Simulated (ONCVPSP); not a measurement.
# Ac: generating and testing an ONCV potential

Aim: build the potential from the settings below, then test how well it stands in for the atom: other configurations, scattering, ghost states and the plane-wave cutoff that it needs.

Method: ONCVPSP 4.0.1, PBE, scalar-relativistic.

## 1. The design

Typed settings, in words:

```
element                 : actinium (Ac, Z = 89)
type                    : optimised norm-conserving Vanderbilt (ONCV)
frozen core             : [Xe] 4f14 5d10
valence charge          : 11
reference configuration : 6s2 6p6 6d1 7s1.5 (charge +0.5)
partial waves           : 6s+7s: rc 3.00 bohr, ncon 4, nbas 7, qcut 3.5 1/bohr, 3 projectors, debl 0.6 Ha; 6p: rc 2.45 bohr, ncon 4, nbas 7, qcut 5.5 1/bohr, 1 projector; 6d: rc 4.00 bohr, ncon 5, nbas 9, qcut 3.6 1/bohr, 2 projectors, debl 0.3 Ha; f scattering state at 0.19 Ha: rc 3.25 bohr, ncon 5, nbas 10, qcut 3.5 1/bohr, 2 projectors, debl 0.6 Ha
local potential         : polynomial inside 2.35 bohr (lpopt 5, dvloc0 0 Ha)
core correction         : Teter function, fcfact 2.5, rcfact 1.4
```

The nodes and maxima of the atom's own shells, from an earlier all-electron run, set the scale for the radii.

All-electron outer shells of the reference configuration (PBE, scalar-relativistic, ld1.x):

```csv
shell,level (eV),outermost node (bohr),outermost maximum (bohr)
6s,-43.35,0.84,1.45
6p,-22.87,0.95,1.75
7s,-6.24,1.90,3.67
6d,-4.75,1.17,2.62
7p,-3.08,2.38,4.95
5f,-2.65,0.47,1.27
```

## 2. Generation

The input, Ac.dat:

```
# ATOM AND REFERENCE CONFIGURATION
# atsym  z   nc   nv     iexc    psfile
  Ac 89.00   13    4        4      upf
#
#   n    l    f
    1    0    2.00
    2    0    2.00
    2    1    6.00
    3    0    2.00
    3    1    6.00
    3    2   10.00
    4    0    2.00
    4    1    6.00
    4    2   10.00
    4    3   14.00
    5    0    2.00
    5    1    6.00
    5    2   10.00
    6    0    2.00
    6    1    6.00
    6    2    1.00
    7    0    1.50
#
# PSEUDOPOTENTIAL AND OPTIMIZATION
# lmax
    3
#
#   l,   rc,      ep,       ncon, nbas, qcut
    0    3.00    0.00    4    7    3.50
    1    2.45    0.00    4    7    5.50
    2    4.00    0.00    5    9    3.60
    3    3.25    0.19    5   10    3.50
#
# LOCAL POTENTIAL
# lloc, lpopt,  rc(5),   dvloc0
    4    5    2.35    0.00
#
# VANDERBILT-KLEINMAN-BYLANDER PROJECTORs
# l, nproj, debl
    0    3    0.60
    1    1    1.00
    2    2    0.30
    3    2    0.60
#
# MODEL CORE CHARGE
# icmod, fcfact, rcfact
    3    2.50    1.40
#
# LOG DERIVATIVE ANALYSIS
# epsh1, epsh2, depsh
   -3.00    5.00    0.02
#
# OUTPUT GRID
# rlmax, drl
    6.00    0.01
#
# TEST CONFIGURATIONS
# ncnf
    4
# nvcnf
#   n    l    f
    4
    6    0    2.00
    6    1    6.00
    6    2    1.00
    7    0    2.00
#
    4
    6    0    2.00
    6    1    6.00
    6    2    1.00
    7    0    1.00
#
    4
    6    0    2.00
    6    1    6.00
    6    2    1.00
    7    0    0.00
#
    5
    6    0    2.00
    6    1    6.00
    6    2    1.00
    7    0    1.00
    7    1    1.00
#
```

Launch:

```bash
$ oncvpsp.x < Ac.dat > Ac.out
```

The output, Ac.out (without the consistency checks and plot data):

```text
ONCVPSP  (Optimized Norm-Conservinng Vanderbilt PSeudopotential)
scalar-relativistic version 4.0.1

#   n    l    f        energy (Ha)
    1    0    2.00    -3.9368619E+03
    2    0    2.00    -7.2684873E+02
    2    1    6.00    -6.1006501E+02
    3    0    2.00    -1.8132905E+02
    3    1    6.00    -1.4864048E+02
    3    2   10.00    -1.1891305E+02
    4    0    2.00    -4.5133342E+01
    4    1    6.00    -3.4447232E+01
    4    2   10.00    -2.3226381E+01
    4    3   14.00    -1.1154785E+01
    5    0    2.00    -9.7591091E+00
    5    1    6.00    -6.5379371E+00
    5    2   10.00    -3.0464442E+00
    6    0    2.00    -1.5930136E+00
    6    1    6.00    -8.4057175E-01
    6    2    1.00    -1.7449651E-01
    7    0    1.50    -2.2924011E-01

Reference configufation results
  iterations    23
  all-electron total energy (Ha)   -2.57037834D+04

Begin loop to  construct optimized pseudo wave functions
and semi-local pseudopoentials for all angular momenta

   Wellstate for l =  0  n =  8
     eigenvalue =   0.3708
     asymptotic potential =   0.8708
     half-point radius =  6.1233

Calculating optimized projector #   1

 for l=   0

    Fraction of norm inside rc  0.987847
    Optimizing pswf for qcut=   3.50 a_B^-1,  ecut=   6.11 Ha
    Residual kinetic energy error=  1.99D-05 Ha

    Energy error per electron        Cutoff
         Ha          eV             Ha
         0.01000     0.27211        1.88
         0.00100     0.02721        2.75
         0.00010     0.00272        5.01
         0.00001     0.00027        9.41

Calculating optimized projector #   2

 for l=   0

    Fraction of norm inside rc  0.180048
    Optimizing pswf for qcut=   3.50 a_B^-1,  ecut=   6.11 Ha
    Residual kinetic energy error=  1.41D-04 Ha

    Energy error per electron        Cutoff
         Ha          eV             Ha
         0.01000     0.27211        1.71
         0.00100     0.02721        4.28
         0.00010     0.00272        7.12
         0.00001     0.00027       17.38

Calculating optimized projector #   3

 for l=   0

    Fraction of norm inside rc  0.215697
    Optimizing pswf for qcut=   3.50 a_B^-1,  ecut=   6.11 Ha
    Residual kinetic energy error=  5.10D-04 Ha

    Energy error per electron        Cutoff
         Ha          eV             Ha
         0.01000     0.27211        2.38
         0.00100     0.02721        5.45
         0.00010     0.00272        9.36
         0.00001     0.00027       17.55

Calculating optimized projector #   1

 for l=   1

    Fraction of norm inside rc  0.789404
    Optimizing pswf for qcut=   5.50 a_B^-1,  ecut=  15.11 Ha
    Residual kinetic energy error=  1.57D-06 Ha

    Energy error per electron        Cutoff
         Ha          eV             Ha
         0.01000     0.27211        7.03
         0.00100     0.02721       10.17
         0.00010     0.00272       12.26
         0.00001     0.00027       13.83

   Wellstate for l =  2  n =  7
     eigenvalue =   0.1255
     asymptotic potential =   0.6255
     half-point radius =  8.3948

Calculating optimized projector #   1

 for l=   2

    Fraction of norm inside rc  0.734530
    Optimizing pswf for qcut=   3.60 a_B^-1,  ecut=   6.47 Ha
    Residual kinetic energy error=  3.80D-07 Ha

    Energy error per electron        Cutoff
         Ha          eV             Ha
         0.01000     0.27211        2.74
         0.00100     0.02721        3.85
         0.00010     0.00272        4.78
         0.00001     0.00027        5.48

Calculating optimized projector #   2

 for l=   2

    Fraction of norm inside rc  0.207038
    Optimizing pswf for qcut=   3.60 a_B^-1,  ecut=   6.47 Ha
    Residual kinetic energy error=  4.58D-07 Ha

    Energy error per electron        Cutoff
         Ha          eV             Ha
         0.01000     0.27211        2.71
         0.00100     0.02721        3.87
         0.00010     0.00272        4.82
         0.00001     0.00027        5.55

WARNING wellstate: localized bound state found for n= 5 l= 3
WARNING this state with energy -0.09746623
WARNING will be used for the first projector

   Wellstate for l =  3  n =  7
     eigenvalue =   0.5025
     asymptotic potential =   1.0025
     half-point radius =  8.4656

Calculating optimized projector #   1

 for l=   3

    Fraction of norm inside rc  0.872018
    Optimizing pswf for qcut=   3.51 a_B^-1,  ecut=   6.14 Ha
    Residual kinetic energy error=  5.26D-02 Ha

    Energy error per electron        Cutoff
         Ha          eV             Ha
         0.01000     0.27211       18.05
         0.00100     0.02721       37.98
         0.00010     0.00272       42.45
         0.00001     0.00027       50.48

Calculating optimized projector #   2

 for l=   3

    Fraction of norm inside rc  0.151469
    Optimizing pswf for qcut=   3.51 a_B^-1,  ecut=   6.14 Ha
    Residual kinetic energy error=  5.62D-02 Ha

    Energy error per electron        Cutoff
         Ha          eV             Ha
         0.01000     0.27211        8.18
         0.00100     0.02721       28.74
         0.00010     0.00272       45.99
         0.00001     0.00027       50.67

Construct Vanderbilt / Kleinmman-Bylander projectors

B matrix Hermiticity error, ll=   0
   1   2    1.1890E-04
   1   3   -1.9031E-04
   2   3    2.5206E-05

  Orthonormal projector coefficients  5.6032E+00  1.8252E+00  4.7375E-01

B matrix Hermiticity error, ll=   2
   1   2    1.3180E-05

  Orthonormal projector coefficients  1.3991E+00  1.6154E-01

B matrix Hermiticity error, ll=   3
   1   2   -4.4536E-05

  Orthonormal projector coefficients -4.1189E+00 -1.9557E+00

Model core correction analysis
  based on d2Exc/dn_idn_j

d2excae - all-electron derivatives

   -2.398137D-02   -1.916277D-02   -5.318130D-03   -1.780631D-03
   -1.916268D-02   -2.097249D-02   -1.057103D-02   -3.683294D-03
   -5.317818D-03   -1.057068D-02   -1.829817D-02   -1.796298D-02
   -1.780054D-03   -3.681503D-03   -1.795976D-02   -2.562022D-02

d2excps - pseudofunction derivatives with no core correction

   -4.381329D-02   -2.232678D-02   -6.090805D-03   -4.230162D-03
   -2.232720D-02   -2.369989D-02   -1.119070D-02   -4.032839D-03
   -6.090579D-03   -1.119033D-02   -1.829823D-02   -1.810159D-02
   -4.231857D-03   -4.031017D-03   -1.809838D-02   -2.592497D-02

rms 2nd derivative error    5.214872E-03

rmatch, rhocmatch    1.4151    2.3245

Teter function model core charge with specified parameters

d2excps - pseudofunction derivatives with core correction

   -2.779141D-02   -1.755371D-02   -5.403444D-03   -2.634382D-03
   -1.755360D-02   -2.100393D-02   -1.076959D-02   -3.723385D-03
   -5.403159D-03   -1.076929D-02   -1.818183D-02   -1.802242D-02
   -2.633917D-03   -3.721582D-03   -1.801915D-02   -2.570351D-02

rms 2nd derivative error    1.153196E-03

Pseudoatom total energy  -29.976728

Diagnostic tests using Vanderbilt-Kleinman-Bylander pseudopotentials
  1 or more projectors used as specified by nproj input data

   l    rcore       rmatch      e in        delta e   norm test  slope test

   0   3.0069589   3.0982566  -1.5930136   0.0000005   1.0001247   1.0001138
   0   3.0069589   3.0982566  -0.2292401   0.0000003   1.0000203   1.0000164
   0   3.0069589   3.0982566   0.3707599   0.0000027   1.0001092   1.0001092

   1   2.4535569   2.5280522  -0.8405717  -0.0000018   0.9999975   1.0000044

   2   4.0071035   4.1287678  -0.1744965  -0.0000001   1.0000269   1.0000299
   2   4.0071035   4.1287678   0.1255035   0.0000005   1.0000811   1.0000811

   3   3.2501338   3.3488149  -0.0974662   0.0000000   1.0000960   1.0000936
   3   3.2501338   3.3488149   0.5025338   0.0000049   1.0000997   1.0000997

 Testing for bound ghosts
   n   l    E NL Schr. Eq   E Basis Diag.   E Cutoff

   1   0       -1.593013       -1.593013     29.42
   2   0       -0.229240       -0.226556     29.42

   2   1       -0.840574       -0.840563     25.79

   3   2       -0.174497       -0.174438     27.62

   4   3       -0.097466       -0.097226     57.86

 Testing for highly-localized positive-energy ghosts
       l    <radius>/rc     E Basis Diag.   E Cutoff

       0        0.678710        4.675338     29.42  WARNING - GHOST(+)

Test configuration 0

   n   l     f        eae           eps        diff
   1   0  2.0000-3936.86194880
   2   0  2.0000 -726.84872694
   2   1  6.0000 -610.06500875
   3   0  2.0000 -181.32904922
   3   1  6.0000 -148.64048213
   3   2 10.0000 -118.91304959
   4   0  2.0000  -45.13334167
   4   1  6.0000  -34.44723185
   4   2 10.0000  -23.22638134
   4   3 14.0000  -11.15478536
   5   0  2.0000   -9.75910907
   5   1  6.0000   -6.53793707
   5   2 10.0000   -3.04644416
   6   0  2.0000   -1.59301356   -1.59301308    4.79D-07
   6   1  6.0000   -0.84057175   -0.84057358   -1.83D-06
   6   2  1.0000   -0.17449651   -0.17449657   -6.11D-08
   7   0  1.5000   -0.22924011   -0.22923983    2.77D-07

    Total energies and differences
      AE_ref= -2.57037834D+04  AE_tst= -2.57037834D+04  dif=  0.00D+00
      PS_ref= -2.99767278D+01  PS_tst= -2.99767278D+01  dif= -1.07D-14
      PSP excitation error=  1.07D-14

Test configuration 1

   n   l     f        eae           eps        diff
   1   0  2.0000-3936.75964276
   2   0  2.0000 -726.74668647
   2   1  6.0000 -609.96296862
   3   0  2.0000 -181.22699204
   3   1  6.0000 -148.53842503
   3   2 10.0000 -118.81100840
   4   0  2.0000  -45.03128508
   4   1  6.0000  -34.34518221
   4   2 10.0000  -23.12434158
   4   3 14.0000  -11.05274549
   5   0  2.0000   -9.65715540
   5   1  6.0000   -6.43603385
   5   2 10.0000   -2.94468589
   6   0  2.0000   -1.49158693   -1.49085278    7.34D-04
   6   1  6.0000   -0.73944880   -0.73948488   -3.61D-05
   6   2  1.0000   -0.08277037   -0.08286534   -9.50D-05
   7   0  2.0000   -0.14497874   -0.14491893    5.98D-05

    Total energies and differences
      AE_ref= -2.57037834D+04  AE_tst= -2.57038766D+04  dif= -9.33D-02
      PS_ref= -2.99767278D+01  PS_tst= -3.00700215D+01  dif= -9.33D-02
      PSP excitation error=  1.24D-05

Test configuration 2

   n   l     f        eae           eps        diff
   1   0  2.0000-3936.97444227
   2   0  2.0000 -726.96091656
   2   1  6.0000 -610.17719622
   3   0  2.0000 -181.44124361
   3   1  6.0000 -148.75267554
   3   2 10.0000 -119.02522792
   4   0  2.0000  -45.24551349
   4   1  6.0000  -34.55939204
   4   2 10.0000  -23.33852785
   4   3 14.0000  -11.26693063
   5   0  2.0000   -9.87109469
   5   1  6.0000   -6.64983989
   5   2 10.0000   -3.15813610
   6   0  2.0000   -1.70407783   -1.70503402   -9.56D-04
   6   1  6.0000   -0.95085297   -0.95083772    1.53D-05
   6   2  1.0000   -0.27369279   -0.27358093    1.12D-04
   7   0  1.0000   -0.31870128   -0.31881718   -1.16D-04

    Total energies and differences
      AE_ref= -2.57037834D+04  AE_tst= -2.57036466D+04  dif=  1.37D-01
      PS_ref= -2.99767278D+01  PS_tst= -2.98399112D+01  dif=  1.37D-01
      PSP excitation error= -6.37D-05

Test configuration 3

   n   l     f        eae           eps        diff
   1   0  2.0000-3937.22573634
   2   0  2.0000 -727.21147405
   2   1  6.0000 -610.42774363
   3   0  2.0000 -181.69177052
   3   1  6.0000 -149.00319744
   3   2 10.0000 -119.27572272
   4   0  2.0000  -45.49592035
   4   1  6.0000  -34.80975974
   4   2 10.0000  -23.58885545
   4   3 14.0000  -11.51725124
   5   0  2.0000  -10.12084807
   5   1  6.0000   -6.89931924
   5   2 10.0000   -3.40697541
   6   0  2.0000   -1.95050922   -1.95414799   -3.64D-03
   6   1  6.0000   -1.19388860   -1.19393623   -4.76D-05
   6   2  1.0000   -0.49092224   -0.49055882    3.63D-04

    Total energies and differences
      AE_ref= -2.57037834D+04  AE_tst= -2.57032332D+04  dif=  5.50D-01
      PS_ref= -2.99767278D+01  PS_tst= -2.94260593D+01  dif=  5.51D-01
      PSP excitation error= -4.92D-04

Test configuration 4

   n   l     f        eae           eps        diff
   1   0  2.0000-3936.80871417
   2   0  2.0000 -726.79556373
   2   1  6.0000 -610.01181777
   3   0  2.0000 -181.27598021
   3   1  6.0000 -148.58740945
   3   2 10.0000 -118.85997863
   4   0  2.0000  -45.08030013
   4   1  6.0000  -34.39418522
   4   2 10.0000  -23.17333246
   4   3 14.0000  -11.10174020
   5   0  2.0000   -9.70603861
   5   1  6.0000   -6.48481412
   5   2 10.0000   -2.99324279
   6   0  2.0000   -1.53988530   -1.53957595    3.09D-04
   6   1  6.0000   -0.78653434   -0.78557263    9.62D-04
   6   2  1.0000   -0.11735824   -0.11667540    6.83D-04
   7   0  1.0000   -0.17236110   -0.17199300    3.68D-04
   7   1  1.0000   -0.06515211   -0.06545797   -3.06D-04

    Total energies and differences
      AE_ref= -2.57037834D+04  AE_tst= -2.57037723D+04  dif=  1.11D-02
      PS_ref= -2.99767278D+01  PS_tst= -2.99662792D+01  dif=  1.04D-02
      PSP excitation error=  6.45D-04
```

Run time: 6.2 s. Hardware: 1 thread of Intel Xeon 6975P-C, shared host.

The projector energies used in the f channel were -0.097, 0.503 Ha; the program set a typed value aside.

All-electron and pseudo partial waves u(r) = r·R(r), from the program's wave files:

```csv
r (bohr),6p AE,6p PS,6s AE,6s PS
0.200,0.1068,0.0116,0.1780,0.1941
0.400,0.0374,0.0520,-0.0958,0.3768
0.600,-0.4285,0.1323,-0.5232,0.5370
0.800,-0.2959,0.2575,-0.1044,0.6654
1.000,0.1028,0.4167,0.4576,0.7548
1.200,0.4702,0.5828,0.8169,0.8019
1.400,0.7095,0.7221,0.9506,0.8069
1.600,0.8230,0.8081,0.9308,0.7742
1.800,0.8424,0.8306,0.8295,0.7109
2.000,0.8014,0.7973,0.6969,0.6259
2.200,0.7271,0.7266,0.5628,0.5292
2.400,0.6388,0.6388,0.4421,0.4303
2.600,0.5484,0.5484,0.3404,0.3379
2.800,0.4630,0.4630,0.2582,0.2580
3.000,0.3861,0.3861,0.1937,0.1937
3.200,0.3189,0.3189,0.1441,0.1440
3.400,0.2614,0.2614,0.1064,0.1064
3.600,0.2131,0.2131,0.0782,0.0782
3.800,0.1729,0.1729,0.0572,0.0572
4.000,0.1396,0.1396,0.0417,0.0417
4.200,0.1124,0.1124,0.0303,0.0303
4.400,0.0902,0.0902,0.0219,0.0219
4.600,0.0721,0.0721,0.0158,0.0158
4.800,0.0575,0.0575,0.0114,0.0114
5.000,0.0458,0.0458,0.0082,0.0082
5.200,0.0364,0.0364,0.0059,0.0059
```

Densities times 4π (e/bohr³); a dash where the program caps the true core:

```csv
r (bohr),pseudo valence,true core,model core
0.200,2.094,–,5.627
0.600,2.051,–,4.337
1.000,2.288,–,2.542
1.400,2.332,2.526,1.097
1.800,1.654,0.2818,0.3263
2.200,0.8466,0.03135,0.05812
2.600,0.3864,0.00353,0.004039
3.000,0.1881,0.0004039,4.921e-06
3.400,0.1036,4.702e-05,0.0001085
3.800,0.06299,5.523e-06,7.217e-06
4.200,0.04019,7e-07,4.344e-06
4.600,0.02595,1e-07,2.673e-06
5.000,0.01665,0,5.434e-10
```

## 3. The configuration tests of the same run

Excitation and ionisation energies from 6s2 6p6 6d1 7s1.5, with the error of the potential.

| valence configuration | charge | ΔE all-electron (eV) | error AE − PS (meV) |
| --- | --- | --- | --- |
| 6s2 6p6 6d1 7s2 | 0 | -2.538 | +0.3 |
| 6s2 6p6 6d1 7s1 | +1 | 3.721 | -1.7 |
| 6s2 6p6 6d1 7s0 | +2 | 14.971 | -13 |
| 6s2 6p6 6d1 7s1 7p1 | 0 | 0.302 | +18 |

## 4. Logarithmic derivatives

Taken from the files of the generation run. The phase is arctan(r·R′/R) of the radial function R, unwrapped, with energies in Ha. A pole is an energy at which the radial function vanishes at the test radius. The pseudo phase is shifted by a multiple of π to meet the all-electron one at the reference energy. Levels narrower than the energy grid can be missing from the poles. The last column is the largest difference on the grid between −0.5 and +0.5 Ha.

```tsv
channel	radius (bohr)	reference (Ha)	poles AE	poles PS	window around the reference with phases within 0.05 rad (Ha)	largest difference near zero (rad)
s	3.04	-0.23	-1.54, 1.34	-1.54, 1.34, 4.62	below 4.6	0.000
p	2.48	-0.84	-0.26, 4.54	-0.27, 2.88	below 0.7	0.016
d	4.06	-0.17	-0.00, 1.49, 3.85	-0.00, 1.48, 3.30	below 2.1	0.000
f	3.29	-0.10	-0.01, 1.64, 4.44	-0.01, 1.63	below 2.4	0.002
```

Phases (rad) along the scan:

```csv
E (Ha),p AE,p PS,d AE,d PS
-2.98,1.317,1.316,1.455,1.455
-2.54,1.268,1.267,1.443,1.443
-2.10,1.179,1.177,1.427,1.427
-1.66,0.948,0.944,1.403,1.403
-1.22,-0.179,-0.186,1.364,1.364
-0.78,-1.301,-1.301,1.272,1.272
-0.34,-1.546,-1.548,0.515,0.515
0.10,-1.668,-1.677,-1.682,-1.682
0.54,-1.781,-1.812,-3.131,-3.133
0.98,-1.965,-2.113,-4.547,-4.549
1.42,-2.515,-3.531,-4.696,-4.699
1.86,-3.871,-4.389,-4.797,-4.812
2.30,-4.359,-4.585,-5.092,-5.571
2.74,-4.516,-4.685,-7.551,-7.713
3.18,-4.594,-4.772,-7.766,-7.833
3.62,-4.643,-4.916,-7.830,-7.916
4.06,-4.680,-5.685,-7.875,-8.328
4.50,-4.710,-7.471,-7.930,-10.842
4.94,-4.738,-7.687,-8.083,-10.948
```

## 5. Plane-wave cutoff and ghosts

Read off the output, the cutoffs (Ha) at which the residual kinetic energy of the hardest occupied pseudo-wave falls to 1 and 0.1 mHa per electron: 10 Ha and 12 Ha.

The program's own ghost test: no bound ghost flagged; GHOST(+) flagged for s at 127.2 eV.

Cutoff (Ha) at which the first wave of each channel reaches a given error (Ha per electron):

```csv
error,s,p,d,f
1.0e-02,1.9,7.0,2.7,18.0
3.2e-03,2.3,8.8,3.3,34.6
1.0e-03,2.8,10.2,3.9,38.0
3.2e-04,3.8,11.2,4.4,40.6
1.0e-04,5.0,12.3,4.8,42.5
3.2e-05,5.8,13.1,5.1,44.4
1.0e-05,9.4,13.8,5.5,50.5
```

## 6. Results

| quantity | value |
| --- | --- |
| cutoffs for 1 and 0.1 mHa per electron, occupied waves | 10 Ha and 12 Ha |
| bound ghosts | none found |
| GHOST(+) flags | s at 127 eV |
| largest test error (AE − PS) | +18 meV, for 6s2 6p6 6d1 7s1 7p1 |
| largest phase difference near zero energy, channels read | 0.016 rad |
| rms error of d²Exc/dn², without and with the model core | 5.21 and 1.15 mHa |
| projector energies reset by the program | f: -0.097, 0.503 Ha |

In words: By total energies transferability is good: the largest error is 18 meV on 0.3 eV, for 6s2 6p6 6d1 7s1 7p1. It counts as soft on the atom at that tolerance, with 10 Ha needed at the looser tolerance. At the looser tolerance the 6p wave is the slowest; 7s needs 4 Ha. That counts occupied waves only; other projectors can need more. It is free of bound ghosts as far as tested. Near zero energy the phases of the channels with partial waves agree within 0.016 rad. The program also flags highly localised states, GHOST(+) (s). These are tests on the free atom; a crystal test is still owed.
